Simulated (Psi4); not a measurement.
# CAM-B3LYP/def2-TZVP (core potential) run of SnS (SMILES [S][Sn]), part 2 of 2

Psi4 1.11. Earlier steps stand in the parts before.

## (3) The distorted shape

calc.dat reads:

```
memory 1600 MB

molecule {
  0 1
  S
  Sn 1 R2

  R2 = 4.8599
  units angstrom
  symmetry c1
}

set globals {
  basis                def2-TZVP
  reference            rks
  puream               true
  e_convergence        1e-09
  d_convergence        1e-08
  scf_type             pk
  dft_radial_points    99
  dft_spherical_points 590
}

E, wfn = gradient("cam-b3lyp", return_wfn=True)
print_variables()
```

The run is started by

```bash
$ psi4 -n 1 calc.dat calc.out
```

calc.out:

```text
Psi4 1.11 release

gradient() will perform analytic gradient computation.

   => Loading Basis Set <=

    Name: DEF2-TZVP
    Role: ORBITAL
    Keyword: BASIS

    !!!  WARNING: ECP capability is in beta. Please check occupations closely.  !!!

         ---------------------------------------------------------
                                   SCF
                              RKS Reference
                        1 Threads,   1525 MiB Core
         ---------------------------------------------------------

  ==> Geometry <==

    Molecular point group: c1
    Full point group: C_inf_v

    Geometry (in Angstrom), charge = 0, multiplicity = 1:

       Center              X                  Y                   Z               Mass
    ------------   -----------------  -----------------  -----------------  -----------------
         S            0.000000000000     0.000000000000    -3.836809875311    31.972071174400
         SN           0.000000000000     0.000000000000     1.023090124689   119.902201630000

  Running in c1 symmetry.

  Rotational constants: A = ************  B =      0.02828  C =      0.02828 [cm^-1]
  Rotational constants: A = ************  B =    847.71295  C =    847.71295 [MHz]
  Nuclear repulsion =   38.328026946200545

  Charge       = 0
  Multiplicity = 1
  Electrons    = 38
  Nalpha       = 19
  Nbeta        = 19

  ==> Algorithm <==

  SCF Algorithm Type is PK.
  DIIS enabled.
  MOM disabled.
  Fractional occupation disabled.
  Guess Type is SAD.
  Energy threshold   = 1.00e-09
  Density threshold  = 1.00e-08
  Integral threshold = 1.00e-12

  ==> Primary Basis <==

  Basis Set: DEF2-TZVP
    Blend: DEF2-TZVP
    Number of shells: 29
    Number of basis functions: 87
    Number of Cartesian functions: 101
    Spherical Harmonics?: true
    Max angular momentum: 3

  Core potential: DEF2-TZVP
    Number of shells: 4
    Number of ECP primitives: 18
    Number of ECP core electrons: 28
    Max angular momentum: 3

  ==> DFT Potential <==

   => LibXC <=

    Version 7.1.2

   => Composite Functional: CAM-B3LYP <=

    CAM-B3LYP Hyb-GGA Exchange-Correlation Functional

    Deriv               =              1
    GGA                 =           TRUE
    Meta                =          FALSE

    Exchange Hybrid     =           TRUE
    MP2 Hybrid          =          FALSE

   => Exchange Functionals <=

    0.3500         Becke 88 [omega = 0.3300]
    0.4600   Short-range recipe for B88 functional - erf [omega = 0.3300]

   => Exact (HF) Exchange <=

    0.4600            HF,LR [omega = 0.3300]
    0.1900               HF

   => Correlation Functionals <=

    0.1900   Vosko, Wilk & Nusair (VWN5)
    0.8100   Lee, Yang & Parr

   => LibXC Density Thresholds  <==

    XC_HYB_GGA_XC_CAM_B3LYP:  1.00E-14

   => Molecular Quadrature <=

    Radial Scheme          =       TREUTLER
    Pruning Scheme         =           NONE
    Nuclear Scheme         =       TREUTLER

    Blocking Scheme        =         OCTREE
    BS radius alpha        =              1
    Pruning alpha          =              1
    Radial Points          =             99
    Spherical Points       =            590
    Total Points           =         109978
    Total Blocks           =            955
    Max Points             =            256
    Max Functions          =             81
    Weights Tolerance      =       1.00E-15

  ==> Integral Setup <==

  Using in-core PK algorithm.
   Calculation information:
      Number of atoms:                   2
      Number of AO shells:              29
      Number of primitives:             56
      Number of atomic orbitals:       101
      Number of basis functions:        87

      Integral cutoff                 1.00e-12
      Number of threads:                 1

  Performing in-core PK
  Using 21986118 doubles for integral storage.
  We computed 64289 shell quartets total.
  Whereas there are 94830 unique shell quartets.

  Computing range-separated integrals for PK
  We computed 64289 wK shell quartets total.
  Whereas there are 94830 wK unique shell quartets.

  ==> DiskJK: Disk-Based J/K Matrices <==

    J tasked:                  Yes
    K tasked:                  Yes
    wK tasked:                 Yes
    Omega:               3.300E-01
    Memory [MiB]:              962
    Schwarz Cutoff:          1E-12

  Cached 100.0% of DFT collocation blocks in 0.178 [GiB].

  Minimum eigenvalue in the overlap matrix is 4.3860531870E-03.
  Reciprocal condition number of the overlap matrix is 1.3015881027E-03.
    Using symmetric orthogonalization.

  ==> Pre-Iterations <==

  SCF Guess: Superposition of Atomic Densities via on-the-fly atomic UHF (no occupation information).

 WARNING: Atomic UHF is not converging! Try casting from a smaller basis or call Rob at CCMST.
   -------------------------
    Irrep   Nso     Nmo
   -------------------------
     A         87      87
   -------------------------
    Total      87      87
   -------------------------

  ==> Iterations <==

                        Total Energy        Delta E     RMS |[F,P]|

   @RKS iter SAD:  -610.60356762363199   -6.10604e+02   0.00000e+00
   @RKS iter   1:  -611.54587620032419   -9.42309e-01   9.32138e-03 ADIIS/DIIS
   @RKS iter   2:  -606.86248511427959    4.68339e+00   1.74650e-02 ADIIS/DIIS
   @RKS iter   3:  -611.77940122363475   -4.91692e+00   5.68172e-03 ADIIS/DIIS
   @RKS iter   4:  -607.71556181673600    4.06384e+00   1.28864e-02 ADIIS/DIIS
   @RKS iter   5:  -611.98129038562706   -4.26573e+00   4.49130e-03 ADIIS/DIIS
   @RKS iter   6:  -611.98619661839768   -4.90623e-03   4.96603e-03 ADIIS/DIIS
   @RKS iter   7:  -607.95025936265984    4.03594e+00   1.33188e-02 ADIIS/DIIS
   @RKS iter   8:  -611.39289125522669   -3.44263e+00   1.27068e-02 ADIIS/DIIS
   @RKS iter   9:  -611.60532491083973   -2.12434e-01   1.10620e-02 ADIIS/DIIS
   @RKS iter  10:  -612.25610308590012   -6.50778e-01   6.97536e-04 ADIIS/DIIS
   @RKS iter  11:  -612.27139291873664   -1.52898e-02   3.24228e-04 ADIIS/DIIS
   @RKS iter  12:  -612.28198806850764   -1.05951e-02   1.86986e-04 ADIIS/DIIS
   @RKS iter  13:  -612.28225136203844   -2.63294e-04   4.02507e-04 ADIIS/DIIS
   @RKS iter  14:  -612.28416507027578   -1.91371e-03   2.29512e-04 ADIIS/DIIS
   @RKS iter  15:  -612.28410807788919    5.69924e-05   2.07828e-04 ADIIS/DIIS
   @RKS iter  16:  -612.28479780357634   -6.89726e-04   1.83909e-05 DIIS
   @RKS iter  17:  -612.28480767708515   -9.87351e-06   6.74210e-06 DIIS
   @RKS iter  18:  -612.28480918401351   -1.50693e-06   1.54771e-06 DIIS
   @RKS iter  19:  -612.28480924089945   -5.68859e-08   6.08073e-07 DIIS
   @RKS iter  20:  -612.28480925420467   -1.33052e-08   1.20843e-07 DIIS
   @RKS iter  21:  -612.28480925444580   -2.41130e-10   3.63153e-08 DIIS
   @RKS iter  22:  -612.28480925452038   -7.45786e-11   2.49805e-08 DIIS
   @RKS iter  23:  -612.28480925464112   -1.20735e-10   2.42669e-08 DIIS
   @RKS iter  24:  -612.28480925512179   -4.80668e-10   2.17638e-08 DIIS
   @RKS iter  25:  -612.28480925631072   -1.18894e-09   9.25475e-09 DIIS
   @RKS iter  26:  -612.28480925649683   -1.86105e-10   2.24753e-09 DIIS
  Energy and wave function converged.

  ==> Post-Iterations <==

   Electrons on quadrature grid:
      Ntotal   =   38.0000004350 ; deviation = 4.350e-07

    Orbital Energies [Eh]
    ---------------------

    Doubly Occupied:

       1A    -88.914290     2A     -7.986667     3A     -5.961070
       4A     -5.939828     5A     -5.939828     6A     -5.237431
       7A     -3.585023     8A     -3.585023     9A     -3.564283
      10A     -1.165412    11A     -1.165412    12A     -1.147135
      13A     -1.147135    14A     -1.141131    15A     -0.688194
      16A     -0.531020    17A     -0.273889    18A     -0.273889
      19A     -0.228853

    Virtual:

      20A     -0.125625    21A     -0.113857    22A     -0.113857
      23A      0.111540    24A      0.111540    25A      0.126398
      26A      0.177855    27A      0.183786    28A      0.183786
      29A      0.192773    30A      0.192773    31A      0.194182
      32A      0.379442    33A      0.379442    34A      0.392598
      35A      0.454836    36A      0.454836    37A      0.457643
      38A      0.475664    39A      0.475664    40A      0.528498
      41A      0.703146    42A      0.703146    43A      0.729559
      44A      0.729559    45A      0.738983    46A      0.748105
      47A      0.748105    48A      0.761474    49A      0.761474
      50A      0.769649    51A      1.099184    52A      1.099184
      53A      1.121118    54A      1.121118    55A      1.143716
      56A      1.538475    57A      1.539165    58A      1.539165
      59A      1.568255    60A      1.568262    61A      1.752287
      62A      1.755596    63A      1.755596    64A      1.769322
      65A      1.769326    66A      1.797284    67A      1.797284
      68A      1.893807    69A      1.902343    70A      1.902343
      71A      2.248412    72A      2.248412    73A      2.267847
      74A      2.267848    75A      2.279941    76A      2.279941
      77A      2.285592    78A      2.866251    79A      8.877223
      80A      8.890726    81A      8.890726    82A     17.558016
      83A     35.861211    84A     36.700079    85A     36.700079
      86A     36.714368    87A    112.572582

    Final Occupation by Irrep:
              A
    DOCC [    19 ]
    NA   [    19 ]
    NB   [    19 ]

  @RKS Final Energy:  -612.28480925649683

   => Energetics <=

    Nuclear Repulsion Energy =             38.3280269462005450
    One-Electron Energy =               -1002.0808204366989003
    Two-Electron Energy =                 384.0566828286774239
    DFT Exchange-Correlation Energy =     -32.5886985946760319
    Empirical Dispersion Energy =           0.0000000000000000
    VV10 Nonlocal Energy =                  0.0000000000000000
    Total Energy =                       -612.2848092564970557

Computation Completed

Properties will be evaluated at   0.000000,   0.000000,   0.000000 [a0]

Properties computed using the SCF density matrix

 Multipole Moments:

 ------------------------------------------------------------------------------------
     Multipole            Electronic (a.u.)      Nuclear  (a.u.)        Total (a.u.)
 ------------------------------------------------------------------------------------

 L = 1.  Multiply by 2.5417464519 to convert [e a0] to [Debye]
 Dipole X            :         -0.0000008            0.0000000           -0.0000008
 Dipole Y            :          0.0000016            0.0000000            0.0000016
 Dipole Z            :         75.9965730          -73.4743947            2.5221782
 Magnitude           :                                                    2.5221782

 ------------------------------------------------------------------------------------

	total time  =          7 seconds =       0.12 minutes

         ------------------------------------------------------------
                                   SCF GRAD
         ------------------------------------------------------------

  ==> Geometry <==

    Molecular point group: c1
    Full point group: C_inf_v

    Geometry (in Angstrom), charge = 0, multiplicity = 1:

       Center              X                  Y                   Z               Mass
    ------------   -----------------  -----------------  -----------------  -----------------
         S            0.000000000000     0.000000000000    -3.836809875311    31.972071174400
         SN           0.000000000000     0.000000000000     1.023090124689   119.902201630000

  Nuclear repulsion =   38.328026946200545

  ==> Basis Set <==

  Basis Set: DEF2-TZVP
    Blend: DEF2-TZVP
    Number of shells: 29
    Number of basis functions: 87
    Number of Cartesian functions: 101
    Spherical Harmonics?: true
    Max angular momentum: 3

  Core potential: DEF2-TZVP
    Number of shells: 4
    Number of ECP primitives: 18
    Number of ECP core electrons: 28
    Max angular momentum: 3

  ==> DirectJKGrad: Integral-Direct SCF Gradients <==

    Gradient:                    1
    J tasked:                  Yes
    K tasked:                  Yes
    wK tasked:                 Yes
    Omega:               3.300E-01
    Integrals threads:           1
    Schwarz Cutoff:          1E-12

  ==> DFT Potential <==

   => LibXC <=

    Version 7.1.2

   => Composite Functional: CAM-B3LYP <=

    CAM-B3LYP Hyb-GGA Exchange-Correlation Functional

    Deriv               =              1
    GGA                 =           TRUE
    Meta                =          FALSE

    Exchange Hybrid     =           TRUE
    MP2 Hybrid          =          FALSE

   => Exchange Functionals <=

    0.3500         Becke 88 [omega = 0.3300]
    0.4600   Short-range recipe for B88 functional - erf [omega = 0.3300]

   => Exact (HF) Exchange <=

    0.4600            HF,LR [omega = 0.3300]
    0.1900               HF

   => Correlation Functionals <=

    0.1900   Vosko, Wilk & Nusair (VWN5)
    0.8100   Lee, Yang & Parr

   => LibXC Density Thresholds  <==

    XC_HYB_GGA_XC_CAM_B3LYP:  1.00E-14

   => Molecular Quadrature <=

    Radial Scheme          =       TREUTLER
    Pruning Scheme         =           NONE
    Nuclear Scheme         =       TREUTLER

    Blocking Scheme        =         OCTREE
    BS radius alpha        =              1
    Pruning alpha          =              1
    Radial Points          =             99
    Spherical Points       =            590
    Total Points           =         109978
    Total Blocks           =            955
    Max Points             =            256
    Max Functions          =             81
    Weights Tolerance      =       1.00E-15

  -Total Gradient:
     Atom            X                  Y                   Z
    ------   -----------------  -----------------  -----------------
       1        0.000000025568    -0.000000050137    -0.009702306979
       2       -0.000000025565     0.000000050131     0.009704466866

	total time  =          5 seconds =       0.08 minutes

  Variable Map:
  ----------------------------------------------------------------------------
  "CURRENT ENERGY"              =>    -612.284809256497
  "CURRENT REFERENCE ENERGY"    =>    -612.284809256497
  "DD SOLVATION ENERGY"         =>       0.000000000000
  "DFT FUNCTIONAL TOTAL ENERGY" =>    -612.284809256497
  "DFT TOTAL ENERGY"            =>    -612.284809256497
  "DFT VV10 ENERGY"             =>       0.000000000000
  "DFT XC ENERGY"               =>     -32.588698594676
  "GRID ELECTRONS ALPHA"        =>      19.000000217498
  "GRID ELECTRONS BETA"         =>      19.000000217498
  "GRID ELECTRONS TOTAL"        =>      38.000000434997
  "NUCLEAR REPULSION ENERGY"    =>      38.328026946201
  "ONE-ELECTRON ENERGY"         =>   -1002.080820436699
  "PCM POLARIZATION ENERGY"     =>       0.000000000000
  "PE ENERGY"                   =>       0.000000000000
  "SCF ITERATION ENERGY"        =>    -612.284809256497
  "SCF ITERATIONS"              =>      26.000000000000
  "SCF TOTAL ENERGY"            =>    -612.284809256497
  "TWO-ELECTRON ENERGY"         =>     384.056682828677
  "XC GRID RADIAL POINTS"       =>      99.000000000000
  "XC GRID SPHERICAL POINTS"    =>     590.000000000000
  "XC GRID TOTAL POINTS"        =>  109978.000000000000

  Array Variable Map:
  ----------------------------------------------------------------------------
  "CURRENT DIPOLE"              =>      -0.000000818474 ... 2.522178227551 1 by 3
  "CURRENT GRADIENT"            =>       0.000000025568 ... 0.009704466866 2 by 3
  "DFT TOTAL GRADIENT"          =>       0.000000025568 ... 0.009704466866 2 by 3
  "SCF DIPOLE"                  =>      -0.000000818474 ... 2.522178227551 1 by 3
  "SCF TOTAL ENERGIES"          =>    -610.603567623632 ... -612.284809256497 1 by 27
  "SCF TOTAL GRADIENT"          =>       0.000000025568 ... 0.009704466866 2 by 3

    Psi4 run time: 0:00:11.85
```

Wall time 13 s (1 thread of Intel Xeon 6975P-C (Granite Rapids), shared host); peak memory 0.58 GiB.

## (4) Results

What follows sums up all 2 parts.

At CAM-B3LYP/def2-TZVP (core potential):

```
                                                          quantity          value
                                         first shape: total energy  -612.53944 Eh
                                        first shape: dipole moment         3.60 D
                                          first shape: HOMO energy       -8.49 eV
                                          first shape: LUMO energy       -1.58 eV
                                        first shape: HOMO–LUMO gap        6.91 eV
                             first shape: largest force on an atom     0.343 eV/Å
                                     distorted shape: total energy  -612.28481 Eh
                                    distorted shape: dipole moment         6.41 D
                                      distorted shape: HOMO energy       -6.23 eV
                                      distorted shape: LUMO energy       -3.42 eV
                                    distorted shape: HOMO–LUMO gap        2.81 eV
                         distorted shape: largest force on an atom     0.499 eV/Å
energy change with the S1–Sn2 bond stretched from 2.209 to 4.860 Å       6.929 eV
```

One bond (distorted shape) is far stretched, which a spin-restricted single reference describes badly; a broken-symmetry solution may lie lower. With the S1–Sn2 bond stretched from 2.209 to 4.860 Å the energy rises by 6.93 eV (160 kcal/mol). The first shape isn't relaxed at this level, so the change isn't measured from a minimum. A restricted reference can't describe the breaking bond well at this length. The largest force (first shape) is 0.34 eV/Å: the shape isn't a stationary point for this species at this level.
